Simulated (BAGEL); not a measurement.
# AlHSeF2 (SMILES [F][Al]([F])[SeH]) at PBE0/aug-cc-pVDZ (density fitting with qzvpp-jkfit)

What is the energy change on altering one bond length of AlHSeF2 at PBE0/aug-cc-pVDZ (density fitting with qzvpp-jkfit)? 

The results are computed with BAGEL 1.2.2.

3 further runs of the same task are left out: 2 that didn't finish, 1 set aside as unsound or not needed.

**1. The molecule**

AlHSeF2: 5 atoms, total charge 0, spin state singlet. SMILES: `[F][Al]([F])[SeH]`. The shape is that of a PBE0-D4/def2-TZVP optimisation.

Bond lengths: F1–Al2 1.637 Å, Al2–F3 1.638 Å, Al2–Se4 2.285 Å, Se4–H5 1.470 Å. Angles: F1–Al2–F3 119.2°, F1–Al2–Se4 119.5°, F3–Al2–Se4 121.3°, Al2–Se4–H5 89.9°.

**2. A single-point energy at PBE0/aug-cc-pVDZ (density fitting with qzvpp-jkfit)**

job.json

```json
{ "bagel" : [

{
  "title" : "molecule",
  "basis" : "aug-cc-pvdz.json",
  "df_basis" : "qzvpp-jkfit",
  "angstrom" : "true",
  "geometry" : [
    { "atom" : "F", "xyz" : [       0.820000,      -0.356200,       2.013500 ] },
    { "atom" : "Al", "xyz" : [       0.406700,      -0.281200,       0.431800 ] },
    { "atom" : "F", "xyz" : [       1.229200,      -1.192000,      -0.652600 ] },
    { "atom" : "Se", "xyz" : [      -1.302500,       1.088600,      -0.219800 ] },
    { "atom" : "H", "xyz" : [      -1.103600,       0.667100,      -1.614300 ] }
  ]
},

{
  "title" : "ks",
  "xc_func" : "pbe0"
},

{
  "title" : "print",
  "file" : "orbitals.molden",
  "orbitals" : "true"
}

]}
```

The basis set aug-cc-pVDZ is read from a file made from the Basis Set Exchange's data (not shown).

The run is started by

```
BAGEL_NUM_THREADS=1 BAGEL job.json > job.out
```

What it wrote:

```text
* using 1 threads per process

  ===============================================================
  ===============================================================

  *** Geometry ***

  { "atom" : "F", "xyz" : [      1.549575,     -0.673120,      3.804964 ] },
  { "atom" : "Al", "xyz" : [      0.768552,     -0.531391,      0.815984 ] },
  { "atom" : "F", "xyz" : [      2.322851,     -2.252554,     -1.233235 ] },
  { "atom" : "Se", "xyz" : [     -2.461368,      2.057156,     -0.415362 ] },
  { "atom" : "H", "xyz" : [     -2.085502,      1.260636,     -3.050585 ] },

  Number of auxiliary basis functions:      566

  Since a DF basis is specified, we compute 2- and 3-index integrals:
    o Being stored without compression. Storage requirement is 0.063 GB

  Number of basis functions:      118
  Number of electrons      :       66

    * METHOD: MOLECULE                             0.60

  *** Kohn-Sham DFT ***

    * Removing 7842 points whose weight is below 1.00e-10
    * Grid points: 66688

  === Nuclear Repulsion ===
   305.3126108622

       - DIIS with orbital gradients will be used.

  === KS iteration (pbe0 / aug-cc-pvdz.json) ===
      0      -2780.67233011          0.06480204           0.76
      1      -2478.31191273          0.24187232           0.66
      2      -2631.32081228          0.16079790           0.46
      3      -2821.97139294          0.07794173           0.57
      4      -2793.18670217          0.19041279           0.73
      5      -2806.62084248          0.17310750           0.74
      6      -2837.47320933          0.08598217           0.73
      7      -2843.34456672          0.02875005           0.72
      8      -2839.02950002          0.07492300           0.73
      9      -2843.30743633          0.02527585           0.64
     10      -2843.83044034          0.00670711           0.51
     11      -2843.87268770          0.00130750           0.73
     12      -2843.87347925          0.00073443           0.73
     13      -2843.87392592          0.00019316           0.74
     14      -2843.87395687          0.00007794           0.56
     15      -2843.87396189          0.00001512           0.49
     16      -2843.87396196          0.00001373           0.48
     17      -2843.87396212          0.00000065           0.49
     18      -2843.87396212          0.00000025           0.61
     19      -2843.87396212          0.00000010           0.66
     20      -2843.87396212          0.00000004           0.68
     21      -2843.87396212          0.00000001           0.67
    * SCF iteration converged.

    * Permanent dipole moment:
           (    0.379986,    -0.262321,     0.381764) a.u.

    * METHOD: KS                                  14.69

    * METHOD: PRINT                                0.02

  ===============================================================
```

It took 16 s on 1 thread of Intel Xeon 6975P-C (Granite Rapids), shared host; peak memory 0.44 GiB.

**3. The distorted shape, same level**

input.json

```json
{ "bagel": [

{
  "title": "molecule",
  "basis": "aug-cc-pvdz.json",
  "df_basis": "qzvpp-jkfit",
  "angstrom": "true",
  "geometry": [
    { "atom": "F", "xyz": [    0.760333,   -0.229756,    2.431829 ] },
    { "atom": "Al", "xyz": [    0.347033,   -0.154756,    0.850129 ] },
    { "atom": "F", "xyz": [    1.169533,   -1.065556,   -0.234271 ] },
    { "atom": "Se", "xyz": [   -1.362167,    1.215044,    0.198529 ] },
    { "atom": "H", "xyz": [   -1.103600,    0.667100,   -1.614300 ] }
  ]
},
{ "title": "ks", "xc_func": "pbe0" },
{ "title": "print", "file": "orbitals.molden", "orbitals": "true" }

]}
```

The basis set aug-cc-pVDZ is read from a file made from the Basis Set Exchange's data (not shown).

The run is started by

```
BAGEL_NUM_THREADS=1 BAGEL input.json > input.out
```

What it wrote:

```text
* using 1 threads per process

  ===============================================================
  ===============================================================

  *** Geometry ***

  { "atom" : "F", "xyz" : [      1.436821,     -0.434176,      4.595491 ] },
  { "atom" : "Al", "xyz" : [      0.655797,     -0.292446,      1.606511 ] },
  { "atom" : "F", "xyz" : [      2.210097,     -2.013609,     -0.442708 ] },
  { "atom" : "Se", "xyz" : [     -2.574123,      2.296100,      0.375165 ] },
  { "atom" : "H", "xyz" : [     -2.085502,      1.260636,     -3.050585 ] },

  Number of auxiliary basis functions:      566

  Since a DF basis is specified, we compute 2- and 3-index integrals:
    o Being stored without compression. Storage requirement is 0.063 GB

  Number of basis functions:      118
  Number of electrons      :       66

    * METHOD: MOLECULE                             0.45

  *** Kohn-Sham DFT ***

    * Removing 7603 points whose weight is below 1.00e-10
    * Grid points: 66927

  === Nuclear Repulsion ===
   302.1699237423

       - DIIS with orbital gradients will be used.

  === KS iteration (pbe0 / aug-cc-pvdz.json) ===
      0      -2780.68217739          0.06356169           0.67
      1      -2480.10610346          0.23799570           0.64
      2      -2671.41974072          0.09522998           0.44
      3      -2668.19163003          0.18054012           0.48
      4      -2714.72857113          0.23836705           0.51
      5      -2753.38085964          0.14297335           0.47
      6      -2821.33724262          0.08273230           0.49
      7      -2792.07045427          0.13114916           0.71
      8      -2727.28650088          0.18152572           0.73
      9      -2800.73199908          0.12875084           0.72
     10      -2843.26285707          0.02481140           0.72
     11      -2843.36867025          0.02295332           0.52
     12      -2843.81098018          0.00464391           0.61
     13      -2843.81891848          0.00362563           0.76
     14      -2843.83286043          0.00053485           0.74
     15      -2843.83308487          0.00020539           0.72
     16      -2843.83311350          0.00004247           0.50
     17      -2843.83311452          0.00002747           0.58
     18      -2843.83311522          0.00000468           0.71
     19      -2843.83311524          0.00000140           0.71
     20      -2843.83311524          0.00000054           0.71
     21      -2843.83311524          0.00000025           0.73
     22      -2843.83311524          0.00000008           0.69
     23      -2843.83311524          0.00000003           0.65
     24      -2843.83311524          0.00000001           0.43
    * SCF iteration converged.

    * Permanent dipole moment:
           (    0.386883,    -0.270672,     0.368487) a.u.

    * METHOD: KS                                  16.06

    * METHOD: PRINT                                0.01

  ===============================================================
```

It took 17 s on 1 thread of Intel Xeon 6975P-C (Granite Rapids), shared host; peak memory 0.44 GiB.

**4. Outcome**

At PBE0/aug-cc-pVDZ (density fitting with qzvpp-jkfit):

| quantity | value |
| --- | --- |
| first shape: total energy | -2843.87396 Eh |
| first shape: dipole moment | 1.52 D |
| first shape: HOMO energy | -7.93 eV |
| first shape: LUMO energy | -1.42 eV |
| first shape: HOMO–LUMO gap | 6.51 eV |
| distorted shape: total energy | -2843.83312 Eh |
| distorted shape: dipole moment | 1.52 D |
| distorted shape: HOMO energy | -7.90 eV |
| distorted shape: LUMO energy | -2.73 eV |
| distorted shape: HOMO–LUMO gap | 5.17 eV |
| energy change with the Se4–H5 bond stretched from 1.470 to 1.911 Å | 1.112 eV |

**Reading.** With the Se4–H5 bond stretched from 1.470 to 1.911 Å the energy rises by 1.11 eV (107 kJ/mol). The first shape isn't relaxed at this level, so the change isn't measured from a minimum.
